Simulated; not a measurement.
# GeSiH5Cl (SMILES [SiH3][GeH2][Cl]): CCSD(T)/def2-SVP

Aim: the vertical singlet–triplet gap of GeSiH5Cl at CCSD(T)/def2-SVP, from 2 runs. 

The results are computed with an electronic-structure code.

57 further runs of the same task are left out: 57 set aside as unsound or not needed.

**1. The structure to begin with**

GeSiH5Cl has 8 atoms, charge 0, and is taken as a singlet. SMILES: `[SiH3][GeH2][Cl]`. Geometry: relaxed at PBE0-D4/def2-TZVP.

Bond lengths: Si1–Ge2 2.380 Å, Ge2–Cl3 2.169 Å, Si1–H4 1.487 Å, Si1–H5 1.484 Å, Si1–H6 1.484 Å, Ge2–H7 1.537 Å, Ge2–H8 1.537 Å. Some angles: Si1–Ge2–Cl3 106.5°, Si1–Ge2–H7 114.0°, Si1–Ge2–H8 114.0°, Cl3–Ge2–H7 106.1°, Cl3–Ge2–H8 106.1°, Ge2–Si1–H4 109.5°, Ge2–Si1–H5 108.9°, Ge2–Si1–H6 108.9°, H7–Ge2–H8 109.6°, H4–Si1–H5 109.7°.

**2. The energy at CCSD(T)/def2-SVP**

Contents of in.yaml:

```yaml
crystal:
  periodic: [false, false, false]
  atoms:
    - {symbol: Si, position_ang: [-0.863600, 0.827300, -0.302500]}
    - {symbol: Ge, position_ang: [0.738300, -0.882000, 0.118400]}
    - {symbol: Cl, position_ang: [1.963100, -0.183700, 1.766200]}
    - {symbol: H, position_ang: [-1.744900, 0.416200, -1.427300]}
    - {symbol: H, position_ang: [-0.149800, 2.078700, -0.658900]}
    - {symbol: H, position_ang: [-1.678500, 1.035600, 0.920200]}
    - {symbol: H, position_ang: [1.703100, -1.135200, -1.051200]}
    - {symbol: H, position_ang: [0.124600, -2.213900, 0.579200]}
basis:
  gaussian: {orbitals: def2-SVP}
correlation: {method: ccsd_t, frozen_orbitals: {Cl: 5, Ge: 9, H: 0, Si: 5}}
accuracy: high
scf: {omitted_lower_state_checks: [cluster_reference, increment]}
```

Command:

```console
$ dft run in.yaml --threads 1 --pin off --max-ram 3480MiB --events-out events.jsonl --progress --plain --runs-dir runs
```

Standard output:

```text
Warning: RAYON_NUM_THREADS=1 ignored (pool sized by the plan → 1); use --threads N
Functional definition: HF
  name "HF"
  exchange = exact_x
  correlation = 0
these checks for a lower state are left out or cut short: cluster_reference, increment
1916 factors; integrals over basis functions are off by at most 4.8e-9 eV
mean field evaluation 1: about -76904.8366 eV, gradient 1.7e1 eV
mean field evaluation 2: about -76904.8740 eV, gradient 1.7e1 eV
mean field evaluation 4: about -76906.0984 eV, gradient 2.5e0 eV
mean field evaluation 8: about -76906.1189 eV, gradient 5.5e-5 eV
mean field -76906.11892816 eV, -2826.2477417702 hartree, gradient 1.9e-8 eV, S^2 0.000000; 0 other end points of the search recorded, 0 dependent functions left out
19 core orbitals not correlated: weight in the atoms' cores, before any rotation towards them, 1.000 or more for the frozen orbitals, at most 0.000 for the correlated occupied ones
reference -76906.11892816 eV, -2826.2477417702 hartree; 15, 15 occupied and 59, 59 virtual orbitals, 1916 factors
second order -12.69785921 eV of doubles, -0.00000000 eV of singles
cycle   1  -13.33574288 eV  change   -6.4e-1 eV  update   8.8e-2
cycle   2  -13.80591266 eV  change   -4.7e-1 eV  update   2.7e-2
cycle   3  -13.84879682 eV  change   -4.3e-2 eV  update   1.1e-2
cycle   4  -13.84519563 eV  change    3.6e-3 eV  update   2.6e-3
cycle   5  -13.84503246 eV  change    1.6e-4 eV  update   6.9e-4
cycle   6  -13.84465748 eV  change    3.7e-4 eV  update   2.2e-4
cycle   7  -13.84462442 eV  change    3.3e-5 eV  update   6.1e-5
cycle   8  -13.84464544 eV  change   -2.1e-5 eV  update   2.0e-5
cycle   9  -13.84465149 eV  change   -6.0e-6 eV  update   6.2e-6
cycle  10  -13.84464937 eV  change    2.1e-6 eV  update   2.2e-6
cycle  11  -13.84465033 eV  change   -9.6e-7 eV  update   7.7e-7
cycle  12  -13.84465053 eV  change   -2.0e-7 eV  update   2.6e-7
cycle  13  -13.84465065 eV  change   -1.2e-7 eV  update   1.1e-7
cycle  14  -13.84465069 eV  change   -3.6e-8 eV  update   5.0e-8
cycle  15  -13.84465070 eV  change   -9.2e-9 eV  update   2.8e-8
cycle  16  -13.84465135 eV  change   -6.5e-7 eV  update   1.0e-7
cycle  17  -13.84465138 eV  change   -3.2e-8 eV  update   2.5e-8
cycle  18  -13.84465141 eV  change   -3.0e-8 eV  update   7.0e-9
cycle  19  -13.84465141 eV  change   8.4e-10 eV  update   2.3e-9
perturbative correction -0.34472064 eV, -0.0126682498 hartree
Total energy: -76920.30830021 eV, -2826.7691915751 hartree
Checks for a lower state left out: cluster_reference, increment
```

It took 9.6 s on 1 thread of AMD EPYC 9R45 (Zen 5), shared host; peak memory 0.49 GiB.

**3. The triplet, same level**

Contents of job.yaml:

```yaml
crystal:
  periodic: [false, false, false]
  atoms:
    - {symbol: Si, position_ang: [-0.863600, 0.827300, -0.302500]}
    - {symbol: Ge, position_ang: [0.738300, -0.882000, 0.118400]}
    - {symbol: Cl, position_ang: [1.963100, -0.183700, 1.766200]}
    - {symbol: H, position_ang: [-1.744900, 0.416200, -1.427300]}
    - {symbol: H, position_ang: [-0.149800, 2.078700, -0.658900]}
    - {symbol: H, position_ang: [-1.678500, 1.035600, 0.920200]}
    - {symbol: H, position_ang: [1.703100, -1.135200, -1.051200]}
    - {symbol: H, position_ang: [0.124600, -2.213900, 0.579200]}
basis:
  gaussian:
    orbitals: def2-SVP
magnetization:
  spin_polarized: true
  initial_magnetization: 2
correlation:
  method: ccsd_t
  frozen_orbitals: {Cl: 5, Ge: 9, H: 0, Si: 5}
accuracy: high
scf:
  omitted_lower_state_checks: [cluster_reference, increment]
```

Command:

```console
$ dft run job.yaml --threads 1 --pin off --max-ram 3480MiB --events-out events.jsonl --progress --plain --runs-dir runs
```

Standard output:

```text
Warning: RAYON_NUM_THREADS=1 ignored (pool sized by the plan → 1); use --threads N
[... 4 set-up lines as earlier in the session ...]
these checks for a lower state are left out or cut short: cluster_reference, increment
1916 factors; integrals over basis functions are off by at most 4.8e-9 eV
mean field evaluation 1: about -76898.0766 eV, gradient 1.2e1 eV
mean field evaluation 2: about -76898.1271 eV, gradient 1.2e1 eV
mean field evaluation 4: about -76899.6654 eV, gradient 2.3e0 eV
mean field evaluation 8: about -76899.7989 eV, gradient 4.7e-1 eV
mean field evaluation 16: about -76899.8329 eV, gradient 3.8e-7 eV
mean field evaluation 32: about -76899.0957 eV, gradient 4.1e0 eV
mean field evaluation 64: about -76899.6749 eV, gradient 3.3e0 eV
mean field evaluation 96: about -76899.7096 eV, gradient 6.6e-1 eV
mean field -76899.83286898 eV, -2826.0167333562 hartree, gradient 2.2e-8 eV, S^2 2.013460; 10 other end points of the search recorded, 0 dependent functions left out
19 core orbitals not correlated: weight in the atoms' cores, before any rotation towards them, 1.000 or more for the frozen orbitals, at most 0.000 for the correlated occupied ones
reference -76899.83286898 eV, -2826.0167333562 hartree; 16, 14 occupied and 58, 60 virtual orbitals, 1916 factors
second order -12.66474512 eV of doubles, -0.00000000 eV of singles
cycle   1  -13.26357113 eV  change   -6.0e-1 eV  update   1.1e-1
cycle   2  -13.79163650 eV  change   -5.3e-1 eV  update   4.2e-2
cycle   3  -13.89210108 eV  change   -1.0e-1 eV  update   3.4e-2
cycle   4  -13.89117882 eV  change    9.2e-4 eV  update   2.2e-2
cycle   5  -13.91193149 eV  change   -2.1e-2 eV  update   1.6e-2
cycle   6  -13.92323749 eV  change   -1.1e-2 eV  update   8.5e-3
cycle   7  -13.92916069 eV  change   -5.9e-3 eV  update   3.8e-3
cycle   8  -13.93226950 eV  change   -3.1e-3 eV  update   2.0e-3
cycle   9  -13.93143115 eV  change    8.4e-4 eV  update   1.3e-3
cycle  10  -13.93156403 eV  change   -1.3e-4 eV  update   9.2e-4
cycle  11  -13.93182908 eV  change   -2.7e-4 eV  update   6.1e-4
cycle  12  -13.93204870 eV  change   -2.2e-4 eV  update   3.6e-4
cycle  13  -13.93210855 eV  change   -6.0e-5 eV  update   2.0e-4
cycle  14  -13.93203483 eV  change    7.4e-5 eV  update   1.2e-4
cycle  15  -13.93192198 eV  change    1.1e-4 eV  update   7.1e-5
cycle  16  -13.93195811 eV  change   -3.6e-5 eV  update   4.0e-5
cycle  17  -13.93196039 eV  change   -2.3e-6 eV  update   2.2e-5
cycle  18  -13.93196709 eV  change   -6.7e-6 eV  update   1.2e-5
cycle  19  -13.93196366 eV  change    3.4e-6 eV  update   6.6e-6
cycle  20  -13.93196003 eV  change    3.6e-6 eV  update   3.2e-6
cycle  21  -13.93196139 eV  change   -1.4e-6 eV  update   1.5e-6
cycle  22  -13.93196260 eV  change   -1.2e-6 eV  update   6.7e-7
cycle  23  -13.93196302 eV  change   -4.2e-7 eV  update   3.4e-7
cycle  24  -13.93196312 eV  change   -1.0e-7 eV  update   1.7e-7
cycle  25  -13.93196305 eV  change    6.9e-8 eV  update   1.0e-7
cycle  26  -13.93196301 eV  change    4.0e-8 eV  update   6.4e-8
cycle  27  -13.93196300 eV  change    5.0e-9 eV  update   4.4e-8
cycle  28  -13.93196327 eV  change   -2.7e-7 eV  update   1.1e-7
cycle  29  -13.93196327 eV  change  -1.9e-10 eV  update   3.7e-8
cycle  30  -13.93196328 eV  change   -9.2e-9 eV  update   2.1e-8
cycle  31  -13.93196327 eV  change    1.2e-8 eV  update   1.4e-8
cycle  32  -13.93196326 eV  change    7.3e-9 eV  update   9.7e-9
cycle  33  -13.93196325 eV  change    6.4e-9 eV  update   6.0e-9
cycle  34  -13.93196325 eV  change    5.9e-9 eV  update   4.2e-9
cycle  35  -13.93196325 eV  change    1.9e-9 eV  update   2.9e-9
perturbative correction -0.44306717 eV, -0.0162824181 hartree
Total energy: -76914.20789939 eV, -2826.5450059801 hartree
Checks for a lower state left out: cluster_reference, increment
```

Wall time 52 s (1 thread of AMD EPYC 9R45 (Zen 5), shared host); peak memory 0.91 GiB.

**4. What came out**

Level: CCSD(T)/def2-SVP, 19 core orbitals frozen.

| quantity | value |
| --- | --- |
| singlet: total energy | -2826.76919 Eh |
| singlet: correlation energy (19 core orbitals frozen) | -521.4 mEh |
| singlet: (T) correction | -12.67 mEh |
| singlet: T1 diagnostic | 0.010 |
| triplet: total energy | -2826.54501 Eh |
| triplet: correlation energy (19 core orbitals frozen) | -528.3 mEh |
| triplet: (T) correction | -16.28 mEh |
| triplet: ⟨S²⟩ of the reference determinant | 2.013 |
| triplet: T1 diagnostic | 0.037 |
| vertical energy of the triplet above the singlet | 6.100 eV |

What this shows: At this shape the triplet lies 6.10 eV (141 kcal/mol) above the singlet. The triples (singlet) make up 2.4 % of the correlation energy. The triples (triplet) make up 3.1 % of the correlation energy.
